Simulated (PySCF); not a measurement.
# GaH3 (SMILES [GaH3]) at MP2/cc-pVQZ

Aim: the vertical ionisation energy of GaH3 at MP2/cc-pVQZ, from 2 runs. Input form: a Python script.

The results are computed with PySCF 2.14.0.

**1. The system as given**

GaH3 has 4 atoms, charge 0, and is taken as a singlet. As SMILES, `[GaH3]`. The coordinates come from a PBE0-D4/def2-TZVP relaxation.

Bond lengths: Ga1–H2 1.568 Å, Ga1–H3 1.568 Å, Ga1–H4 1.568 Å. Angles: H2–Ga1–H3 120.0°, H2–Ga1–H4 120.0°, H3–Ga1–H4 120.0°.

**2. The energy at MP2/cc-pVQZ**

The input, input.py:

```python
from pyscf import gto, scf, mp

mol = gto.M(
    atom='''
Ga     0.013400    -0.014900    -0.004600
H      1.252400     0.343800     0.887700
H     -0.552100    -1.477800    -0.009700
H     -0.658400     1.088700    -0.893700
''',
    verbose=3,
    max_memory=1860,
    basis='cc-pvqz',
    charge=0,
)

myscf = scf.RHF(mol)
myscf.conv_tol = 1e-10
myscf.kernel()
if not myscf.converged:
    myscf = myscf.newton().run(myscf.mo_coeff, myscf.mo_occ)

pt = mp.MP2(myscf, frozen=9).run()
e_tot = pt.e_tot
print(f'total energy: {e_tot:.8f} hartree')
```

Started as:

```console
$ OMP_NUM_THREADS=1 python input.py
```

The program printed:

```text
converged SCF energy = -1925.00523037475
E(RMP2) = -1925.25659817051  E_corr = -0.251367795766151
E(SCS-RMP2) = -1925.25207581634  E_corr = -0.246845441591581
total energy: -1925.25659817 hartree
```

Run time: 9.6 s. Hardware: 1 thread of Arm Neoverse V2, shared host; peak memory 0.82 GiB.

**3. The doublet cation**

The input, job.py:

```python
from pyscf import gto, scf, mp

system = gto.Mole()
system.atom = [
    ('Ga', (0.013400, -0.014900, -0.004600)),
    ('H', (1.252400, 0.343800, 0.887700)),
    ('H', (-0.552100, -1.477800, -0.009700)),
    ('H', (-0.658400, 1.088700, -0.893700)),
]
system.charge = 1
system.verbose = 4
system.basis = 'cc-pvqz'
system.spin = 1
system.max_memory = 1860
system.build()

mf = scf.UHF(system)
mf.conv_tol = 1e-10
mf.kernel()
if not mf.converged:
    mf = mf.newton().run(mf.mo_coeff, mf.mo_occ)

pt = mp.MP2(mf, frozen=9).run()
energy = pt.e_tot
print('Final energy', energy)
```

Started as:

```console
$ OMP_NUM_THREADS=1 python job.py
```

The program printed:

```text
PySCF version 2.14.0

[INPUT] num. atoms = 4
[INPUT] num. electrons = 33
[INPUT] charge = 1
[INPUT] spin (= nelec alpha-beta = 2S) = 1
[INPUT] symmetry False subgroup None
[INPUT] Mole.unit = angstrom
[INPUT] Symbol           X                Y                Z      unit          X                Y                Z       unit  Magmom
[INPUT]  1 Ga     0.013400000000  -0.014900000000  -0.004600000000 AA    0.025322330069  -0.028156919256  -0.008692740173 Bohr   0.0
[INPUT]  2 H      1.252400000000   0.343800000000   0.887700000000 AA    2.366692998405   0.649687841625   1.677509880776 Bohr   0.0
[INPUT]  3 H     -0.552100000000  -1.477800000000  -0.009700000000 AA   -1.043317793372  -2.792637266882  -0.018330343408 Bohr   0.0
[INPUT]  4 H     -0.658400000000   1.088700000000  -0.893700000000 AA   -1.244195680414   2.057344831814  -1.688848237524 Bohr   0.0

nuclear repulsion = 31.9625584262976
number of shells = 45
number of NR pGTOs = 248
number of NR cGTOs = 158
basis = cc-pvqz
ecp = {}

******** <class 'pyscf.scf.uhf.UHF'> ********
method = UHF
initial guess = minao
damping factor = 0
level_shift factor = 0
DIIS = <class 'pyscf.scf.diis.CDIIS'>
diis_start_cycle = 1
diis_space = 8
diis_damp = 0
SCF conv_tol = 1e-10
SCF conv_tol_grad = None
SCF max_cycles = 50
direct_scf = True
direct_scf_tol = 1e-13
number electrons alpha = 17  beta = 16
Set gradient conv threshold to 1e-05
init E= -1924.21009555445
[... the frontier-level lines of each cycle are left out ...]


cycle= 1 E= -1924.55211499095  delta_E= -0.342  |g|= 0.26  |ddm|= 1.82
cycle= 2 E= -1924.60361510131  delta_E= -0.0515  |g|= 0.16  |ddm|= 0.375
cycle= 3 E= -1924.61148723553  delta_E= -0.00787  |g|= 0.0448  |ddm|= 0.244
cycle= 4 E= -1924.61455773877  delta_E= -0.00307  |g|= 0.0182  |ddm|= 0.0781
cycle= 5 E= -1924.61534064034  delta_E= -0.000783  |g|= 0.00675  |ddm|= 0.0401
cycle= 6 E= -1924.61550125551  delta_E= -0.000161  |g|= 0.00287  |ddm|= 0.0175
cycle= 7 E= -1924.61553104398  delta_E= -2.98e-05  |g|= 0.00158  |ddm|= 0.00794
cycle= 8 E= -1924.61554261764  delta_E= -1.16e-05  |g|= 0.000678  |ddm|= 0.0057
cycle= 9 E= -1924.61554489445  delta_E= -2.28e-06  |g|= 0.000245  |ddm|= 0.00297
cycle= 10 E= -1924.6155452049  delta_E= -3.1e-07  |g|= 0.000148  |ddm|= 0.000992
cycle= 11 E= -1924.61554532897  delta_E= -1.24e-07  |g|= 0.000144  |ddm|= 0.000353
cycle= 12 E= -1924.61554539962  delta_E= -7.07e-08  |g|= 0.000144  |ddm|= 0.000189
cycle= 13 E= -1924.61554459476  delta_E= 8.05e-07  |g|= 0.000134  |ddm|= 0.00222
cycle= 14 E= -1924.6155415144  delta_E= 3.08e-06  |g|= 9.97e-05  |ddm|= 0.0114
cycle= 15 E= -1924.61554086559  delta_E= 6.49e-07  |g|= 7.9e-05  |ddm|= 0.00388
cycle= 16 E= -1924.61554017023  delta_E= 6.95e-07  |g|= 5.76e-05  |ddm|= 0.00813
cycle= 17 E= -1924.61554015011  delta_E= 2.01e-08  |g|= 1.61e-05  |ddm|= 0.00131
cycle= 18 E= -1924.61554014419  delta_E= 5.91e-09  |g|= 2.34e-05  |ddm|= 0.000781
cycle= 19 E= -1924.61554014525  delta_E= -1.05e-09  |g|= 2.75e-06  |ddm|= 0.000152
cycle= 20 E= -1924.61554014521  delta_E= 3.84e-11  |g|= 2.65e-06  |ddm|= 2.49e-05
Extra cycle  E= -1924.61554014525  delta_E= -3.87e-11  |g|= 1.12e-06  |ddm|= 4.35e-06
converged SCF energy = -1924.61554014525  <S^2> = 0.77691495  2S+1 = 2.0267362

******** <class 'pyscf.mp.ump2.UMP2'> ********
nocc = (np.int64(8), np.int64(7)), nmo = (149, 149)
frozen orbitals 9
E(UMP2) = -1924.83764514082  E_corr = -0.222104995571312
E(SCS-UMP2) = -1924.82991249524  E_corr = -0.214372349997727
E_corr(same-spin) = -0.0601772823321323
E_corr(oppo-spin) = -0.16192771323918
Final energy -1924.837645140817
```

It took 47 s on 1 thread of Arm Neoverse V2, shared host; peak memory 1.3 GiB.

**4. Summary of results**

Level: MP2/cc-pVQZ, 9 core orbitals frozen.

| quantity | value |
| --- | --- |
| singlet GaH3: total energy | -1925.25660 Eh |
| singlet GaH3: dipole moment (Hartree–Fock density) | 0.00 D |
| singlet GaH3: HOMO energy (Hartree–Fock orbitals) | -11.66 eV |
| singlet GaH3: LUMO energy (Hartree–Fock orbitals) | 0.65 eV |
| singlet GaH3: HOMO–LUMO gap (Hartree–Fock orbitals) | 12.31 eV |
| singlet GaH3: correlation energy (9 core orbitals frozen) | -251.4 mEh |
| doublet cation: total energy | -1924.83765 Eh |
| doublet cation: HOMO energy (Hartree–Fock orbitals) (highest over α and β) | -17.69 eV |
| doublet cation: LUMO energy (Hartree–Fock orbitals) (lowest over α and β) | -9.68 eV |
| doublet cation: correlation energy (9 core orbitals frozen) | -222.1 mEh |
| doublet cation: ⟨S²⟩ of the reference determinant | 0.777 |
| vertical ionisation energy (to the doublet cation) | 11.400 eV |

In words: The vertical ionisation energy comes to 11.40 eV (263 kcal/mol). Mulliken charges (singlet GaH3) of the mean-field density run from -0.16 on H2 to +0.49 on Ga1; in a basis this large or diffuse they mean little. Mulliken charges (doublet cation) of the mean-field density run from +0.01 on H3 to +0.79 on Ga1; in a basis this large or diffuse they mean little.
